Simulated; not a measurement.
# Zn3Se2S: a closer look at a trial structure, part 3 of 3

This session takes a relaxed cell of Zn3Se2S and sets out to compute bands, density of states and charges, tighten the relaxation and test it by its phonons.

DFT PBE, scalar-relativistic, plane waves, PAW. Earlier steps stand in the parts before.

### 4 Phonon dispersion

input.yaml

```yaml
crystal:
  lattice:
    - [3.9828917587, 0.0, 0.0]
    - [-1.9914458793, 3.4492854435, 0.0]
    - [0.0, 0.0, 19.5620702496]
  atoms:
    - { symbol: Zn, position: [0.0, 0.0, 0.0001118135] }
    - { symbol: Zn, position: [0.0, 0.0, 0.5001118135] }
    - { symbol: Zn, position: [0.3333333333, 0.6666666667, 0.1716374791] }
    - { symbol: Zn, position: [0.6666666667, 0.3333333333, 0.6716374791] }
    - { symbol: Zn, position: [0.6666666667, 0.3333333333, 0.3286348713] }
    - { symbol: Zn, position: [0.3333333333, 0.6666666667, 0.8286348713] }
    - { symbol: Se, position: [0.0, 0.0, 0.1269234926] }
    - { symbol: Se, position: [0.0, 0.0, 0.6269234926] }
    - { symbol: Se, position: [0.6666666667, 0.3333333333, 0.4556016274] }
    - { symbol: Se, position: [0.3333333333, 0.6666666667, 0.9556016274] }
    - { symbol: S, position: [0.3333333333, 0.6666666667, 0.2920897161] }
    - { symbol: S, position: [0.6666666667, 0.3333333333, 0.7920897161] }
basis:
  ecutwfc: 420
kpoints:
  mp_grid: { grid: [12, 12, 2] }
hamiltonian:
  xc: pbe
scf:
  occupations: { method: fixed }
output:
  eigenvalues: true
phonons:
  method: dfpt
  dielectric: true
  rigid_motions: translations
  qmesh: [2, 2, 1]
  temperatures: { t_max: 1000, t_step: 100 }
  qpath:
    path:
      - [[0.0, 0.0, 0.0], [0.5, 0.0, 0.0], [0.33333333, 0.33333333, 0.0], [0.0, 0.0, 0.0], [0.0, 0.0, 0.5], [0.5, 0.0, 0.5], [0.33333333, 0.33333333, 0.5], [0.0, 0.0, 0.5]]
      - [[0.5, 0.0, 0.5], [0.5, 0.0, 0.0]]
      - [[0.33333333, 0.33333333, 0.5], [0.33333333, 0.33333333, 0.0]]
    npoints: 8
```

The run is started by

```sh
> dft run input.yaml --threads 4 --pin off --max-ram 8192MiB --backend cpu --events-out ev --progress --plain --runs-dir out
```

Standard output:

```text
Warning: phonons: the dynamical matrix that this run interpolates holds no multipole term above the dipole-dipole one, and a site of this crystal is no centre of inversion, so its interpolated transverse optical and acoustic branches and sound speeds can stay off near Gamma, and the density of states and the thermodynamics with them. What a run solves at a wave vector of phonons.qpoints, Gamma apart, where the deck admits one, is free of this, and under fd what a larger phonons.supercell samples
Warning: RAYON_NUM_THREADS=4 ignored (pool sized by the plan → 4); use --threads N
Engine: dft, aarch64-unknown-linux-gnu
Pseudopotentials: kind: paw
Pseudopotential: Zn, paw, valence charge 12, recommended cutoff 420 eV (normal), Zn.paw
Pseudopotential: Se, paw, valence charge 16, recommended cutoff 420 eV (normal), Se.paw
Pseudopotential: S, paw, valence charge 6, recommended cutoff 420 eV (normal), S.paw
Functional definition: PBE
  parameter kappa = 0.804
  parameter beta = 0.06672455060314922
  exchange = pbe_x(kappa = kappa, mu = beta*pi^2/3)
  correlation = pbe_c(beta = beta)
Crystal: 12 atoms, lattice volume = 268.746 Å³
Basis set: ecut = 420 eV, 5309 PW (Γ), exchange–correlation on 54×54×288 points (8 copies of the dense FFT grid, shifted against one another)
Bands: 89, of which v1, the nominal top of the filled ones, is band 74 counted from 1 (73 counted from 0)
Symmetry: 12 space group operations
k-points: 86 of 288 (irreducible under 2 space group operations, time reversal used)
Non-local potential: Zn, projectors of the file, l = 0: 2, l = 1: 2, l = 2: 3, l = 3: 1
Non-local potential: Se, projectors of the file, l = 0: 2, l = 1: 2, l = 2: 3, l = 3: 1
Non-local potential: S, projectors of the file, l = 0: 2, l = 1: 2, l = 2: 2
PAW form: soft (Blöchl's): semilocal exchange-correlation on the pseudo side does not see the compensation charge
PAW one-centre angular grid: Zn, 590 points (default); XC on 64 Gauss nodes
PAW one-centre angular grid: Se, 590 points (default); XC on 64 Gauss nodes
PAW one-centre angular grid: S, 110 points (default); XC on 64 Gauss nodes
Initial density: superposition of atomic densities (neutral atoms: chi_scale 0, normalization atom), corrected by the library's trained network
Initial wavefunctions: pseudopotential atomic-orbital guess
Functional: x = pbe(κ = 0.804, μ = 0.2195149727645171), c = pbe(β = 0.06672455060314922)
SCF iter   1: F=—  HF=-43603.470930 eV  |F-HF|=—  |Δ(HF+E_count)|=         —  Δρ=8.23e-4  dr2=3.09e-3  ethr=1.77e-3  ⟨swp⟩=5.0  Hψ=26362  notcnv=0  defer=1095
preconditioner: auto → Resta (q_TF=auto, 2.470 Å⁻¹)  ε∞=5.8  [insulator: Δε(μ)=1.251 eV  Ē_g=10.713 eV  n_scr=80 (ndim 8)  ℏωp=23.5 eV  f_vac=0.094  ε∞_Penn≈5.8]
SCF iter   2: F=—  HF=-43603.470173 eV  |F-HF|=—  |Δ(HF+E_count)|=   7.56e-4  Δρ=4.50e-4  dr2=8.87e-4  ethr=2.08e-6  ⟨swp⟩=2.0  Hψ=15395  notcnv=0  defer=1117
SCF iter   3: F=—  HF=-43603.470318 eV  |F-HF|=—  |Δ(HF+E_count)|=   1.45e-4  Δρ=2.49e-4  dr2=1.07e-4  ethr=6.00e-7  ⟨swp⟩=2.0  Hψ=13491  notcnv=0  defer=1117
SCF iter   4: F=—  HF=-43603.470235 eV  |F-HF|=—  |Δ(HF+E_count)|=   8.29e-5  Δρ=8.61e-5  dr2=2.86e-5  ethr=7.20e-8  ⟨swp⟩=2.0  Hψ=13318  notcnv=0  defer=738
SCF iter   5: F=—  HF=-43603.470254 eV  |F-HF|=—  |Δ(HF+E_count)|=   1.90e-5  Δρ=5.50e-5  dr2=1.11e-5  ethr=1.93e-8  ⟨swp⟩=2.0  Hψ=13318  notcnv=0  defer=703
SCF iter   6: F=—  HF=-43603.470313 eV  |F-HF|=—  |Δ(HF+E_count)|=   5.85e-5  Δρ=1.78e-5  dr2=1.63e-6  ethr=7.51e-9  ⟨swp⟩=2.0  Hψ=13318  notcnv=0  defer=700
SCF iter   7: F=—  HF=-43603.470314 eV  |F-HF|=—  |Δ(HF+E_count)|=   1.19e-6  Δρ=7.58e-6  dr2=1.77e-7  ethr=1.10e-9  ⟨swp⟩=2.0  Hψ=13318  notcnv=0  defer=700
SCF iter   8: F=—  HF=-43603.470314 eV  |F-HF|=—  |Δ(HF+E_count)|=   1.85e-7  Δρ=4.21e-6  dr2=3.67e-8  ethr=1.20e-10  ⟨swp⟩=2.0  Hψ=12453  notcnv=0  defer=700
SCF iter   9: F=—  HF=-43603.470314 eV  |F-HF|=—  |Δ(HF+E_count)|=   4.21e-9  Δρ=2.71e-6  dr2=1.23e-8  ethr=2.48e-11  ⟨swp⟩=2.0  Hψ=13318  notcnv=0  defer=700
SCF iter  10: F=—  HF=-43603.470314 eV  |F-HF|=—  |Δ(HF+E_count)|=  6.55e-10  Δρ=5.48e-7  dr2=9.40e-10  ethr=8.32e-12  ⟨swp⟩=2.0  Hψ=11082  notcnv=0  defer=700
SCF iter  11: F=-43603.470314 eV  HF=-43603.470314 eV  |F-HF|=8.73e-11  |Δ(HF+E_count)|=   1.83e-9  Δρ=1.40e-7  dr2=7.12e-11  ethr=1.00e-12  ⟨swp⟩=12.5  Hψ=53867  notcnv=0
SCF 1 converged in 11 iterations: F = -43603.470314 eV  dr2 = 7.12e-11
DFPT response loops at Γ: preconditioner auto → Resta (q_TF=auto, 2.470 Å⁻¹)  ε∞=6.9 (no band partly filled); β = 1.00, the filter's whole step (`scf.mixing.beta` (0.50) is not read by the response loops at its default; to damp them type it under 1.00, their step now; it binds the ground state too); Broyden in place of MSR1
the run's response loops start from zero, take more passes and end by a threshold: the memory limit or budget leaves too little room for the subspace of the ground state's own states beside the solves, or none could be made (phonons.method)
── the response to a field inside a basis, on 16×16×4 k-points: an SCF that follows is theirs, and a resumed run solves both again ──
Bands: 75, of which v1, the nominal top of the filled ones, is band 74 counted from 1 (73 counted from 0)
k-points: 144 of 1024 (irreducible under 4 space group operations, time reversal used)
Initial density: handed on by an earlier stage of this run
Initial wavefunctions: pseudopotential atomic-orbital guess (no wavefunctions were taken with the density)
Eigensolver: Dense (144 Hₖ)
SCF iter   1: F=—  HF=-43603.069478 eV  |F-HF|=—  |Δ(HF+E_count)|=         —  Δρ=5.22e-4  dr2=2.74e-4  ethr=1.00e-1
preconditioner: auto → Resta (q_TF=auto, 2.470 Å⁻¹)  ε∞=8.1  [insulator: Δε(μ)=1.409 eV  Ē_g=8.821 eV  n_scr=80 (ndim 8)  ℏωp=23.5 eV  f_vac=0.092  ε∞_Penn≈8.1]
SCF iter   2: F=—  HF=-43603.069514 eV  |F-HF|=—  |Δ(HF+E_count)|=   3.64e-5  Δρ=2.72e-4  dr2=9.42e-5  ethr=1.85e-7
SCF iter   3: F=—  HF=-43603.069543 eV  |F-HF|=—  |Δ(HF+E_count)|=   2.83e-5  Δρ=1.42e-4  dr2=2.96e-5  ethr=6.36e-8
SCF iter   4: F=—  HF=-43603.069557 eV  |F-HF|=—  |Δ(HF+E_count)|=   1.45e-5  Δρ=2.37e-5  dr2=2.72e-6  ethr=2.00e-8
SCF iter   5: F=—  HF=-43603.069558 eV  |F-HF|=—  |Δ(HF+E_count)|=   1.42e-6  Δρ=1.24e-5  dr2=4.55e-7  ethr=1.84e-9
SCF iter   6: F=—  HF=-43603.069559 eV  |F-HF|=—  |Δ(HF+E_count)|=   2.13e-7  Δρ=7.46e-6  dr2=1.13e-7  ethr=3.07e-10
SCF iter   7: F=-43603.069559 eV  HF=-43603.069559 eV  |F-HF|=1.25e-8  |Δ(HF+E_count)|=   5.85e-8  Δρ=2.62e-6  dr2=1.35e-8  ethr=7.62e-11
SCF 1 converged in 7 iterations: F = -43603.069559 eV  dr2 = 1.35e-8
```

It took 42 min on 4 threads of Arm Neoverse V2, shared host.

It was stopped at the time limit.

### 5 Linear response at Γ

input.yaml, as its differences from that of step 4:

```diff
@@ -32,9 +32 @@
   rigid_motions: translations
-  qmesh: [2, 2, 1]
-  temperatures: { t_max: 1000, t_step: 100 }
-  qpath:
-    path:
-      - [[0.0, 0.0, 0.0], [0.5, 0.0, 0.0], [0.33333333, 0.33333333, 0.0], [0.0, 0.0, 0.0], [0.0, 0.0, 0.5], [0.5, 0.0, 0.5], [0.33333333, 0.33333333, 0.5], [0.0, 0.0, 0.5]]
-      - [[0.5, 0.0, 0.5], [0.5, 0.0, 0.0]]
-      - [[0.33333333, 0.33333333, 0.5], [0.33333333, 0.33333333, 0.0]]
-    npoints: 8
```

The run is started by

```sh
> dft run input.yaml --threads 4 --pin off --max-ram 8192MiB --backend cpu --events-out ev --progress --plain --runs-dir out
```

Standard output:

```text
Warning: RAYON_NUM_THREADS=4 ignored (pool sized by the plan → 4); use --threads N
[... 10 set-up lines as earlier in the session ...]
Crystal: 12 atoms, lattice volume = 268.746 Å³
Basis set: ecut = 420 eV, 5309 PW (Γ), exchange–correlation on 54×54×288 points (8 copies of the dense FFT grid, shifted against one another)
Bands: 89, of which v1, the nominal top of the filled ones, is band 74 counted from 1 (73 counted from 0)
[... 1 set-up line as earlier in the session ...]
k-points: 86 of 288 (irreducible under 2 space group operations, time reversal used)
[... 10 set-up lines as earlier in the session ...]
SCF iter   1: F=—  HF=-43603.470930 eV  |F-HF|=—  |Δ(HF+E_count)|=         —  Δρ=8.23e-4  dr2=3.09e-3  ethr=1.77e-3  ⟨swp⟩=5.0  Hψ=26362  notcnv=0  defer=1095
preconditioner: auto → Resta (q_TF=auto, 2.470 Å⁻¹)  ε∞=5.8  [insulator: Δε(μ)=1.251 eV  Ē_g=10.713 eV  n_scr=80 (ndim 8)  ℏωp=23.5 eV  f_vac=0.094  ε∞_Penn≈5.8]
SCF iter   2: F=—  HF=-43603.470173 eV  |F-HF|=—  |Δ(HF+E_count)|=   7.56e-4  Δρ=4.50e-4  dr2=8.87e-4  ethr=2.08e-6  ⟨swp⟩=2.0  Hψ=15395  notcnv=0  defer=1117
SCF iter   3: F=—  HF=-43603.470318 eV  |F-HF|=—  |Δ(HF+E_count)|=   1.45e-4  Δρ=2.49e-4  dr2=1.07e-4  ethr=6.00e-7  ⟨swp⟩=2.0  Hψ=13491  notcnv=0  defer=1117
SCF iter   4: F=—  HF=-43603.470235 eV  |F-HF|=—  |Δ(HF+E_count)|=   8.29e-5  Δρ=8.61e-5  dr2=2.86e-5  ethr=7.20e-8  ⟨swp⟩=2.0  Hψ=13318  notcnv=0  defer=738
SCF iter   5: F=—  HF=-43603.470254 eV  |F-HF|=—  |Δ(HF+E_count)|=   1.90e-5  Δρ=5.50e-5  dr2=1.11e-5  ethr=1.93e-8  ⟨swp⟩=2.0  Hψ=13318  notcnv=0  defer=703
SCF iter   6: F=—  HF=-43603.470313 eV  |F-HF|=—  |Δ(HF+E_count)|=   5.85e-5  Δρ=1.78e-5  dr2=1.63e-6  ethr=7.51e-9  ⟨swp⟩=2.0  Hψ=13318  notcnv=0  defer=700
SCF iter   7: F=—  HF=-43603.470314 eV  |F-HF|=—  |Δ(HF+E_count)|=   1.19e-6  Δρ=7.58e-6  dr2=1.77e-7  ethr=1.10e-9  ⟨swp⟩=2.0  Hψ=13318  notcnv=0  defer=700
SCF iter   8: F=—  HF=-43603.470314 eV  |F-HF|=—  |Δ(HF+E_count)|=   1.85e-7  Δρ=4.21e-6  dr2=3.67e-8  ethr=1.20e-10  ⟨swp⟩=2.0  Hψ=12453  notcnv=0  defer=700
SCF iter   9: F=—  HF=-43603.470314 eV  |F-HF|=—  |Δ(HF+E_count)|=   4.21e-9  Δρ=2.71e-6  dr2=1.23e-8  ethr=2.48e-11  ⟨swp⟩=2.0  Hψ=13318  notcnv=0  defer=700
SCF iter  10: F=—  HF=-43603.470314 eV  |F-HF|=—  |Δ(HF+E_count)|=  6.55e-10  Δρ=5.48e-7  dr2=9.40e-10  ethr=8.32e-12  ⟨swp⟩=2.0  Hψ=11082  notcnv=0  defer=700
SCF iter  11: F=-43603.470314 eV  HF=-43603.470314 eV  |F-HF|=8.73e-11  |Δ(HF+E_count)|=   1.83e-9  Δρ=1.40e-7  dr2=7.12e-11  ethr=1.00e-12  ⟨swp⟩=12.5  Hψ=53867  notcnv=0
SCF 1 converged in 11 iterations: F = -43603.470314 eV  dr2 = 7.12e-11
DFPT response loops at Γ: preconditioner auto → Resta (q_TF=auto, 2.470 Å⁻¹)  ε∞=6.9 (no band partly filled); β = 1.00, the filter's whole step (`scf.mixing.beta` (0.50) is not read by the response loops at its default; to damp them type it under 1.00, their step now; it binds the ground state too); Broyden in place of MSR1
the run's response loops start from zero, take more passes and end by a threshold: the memory limit or budget leaves too little room for the subspace of the ground state's own states beside the solves, or none could be made (phonons.method)
```

Wall time 14 min (4 threads of Arm Neoverse V2, shared host).

The run hit its time limit, so its numbers aren't used.

### 6 Summary of results

This closing draws on all 3 parts.

```
quantity                        value
     gap  1.26 eV, direct on the path
```

What this shows: It has a gap of 1.26 eV, with the valence top at Γ and the conduction bottom at Γ on the path. Of the projected weight, the top eV of the valence band is Se 4p (78 %), and the lowest eV of the conduction band Zn 4s (59 %) and S 3s (12 %).
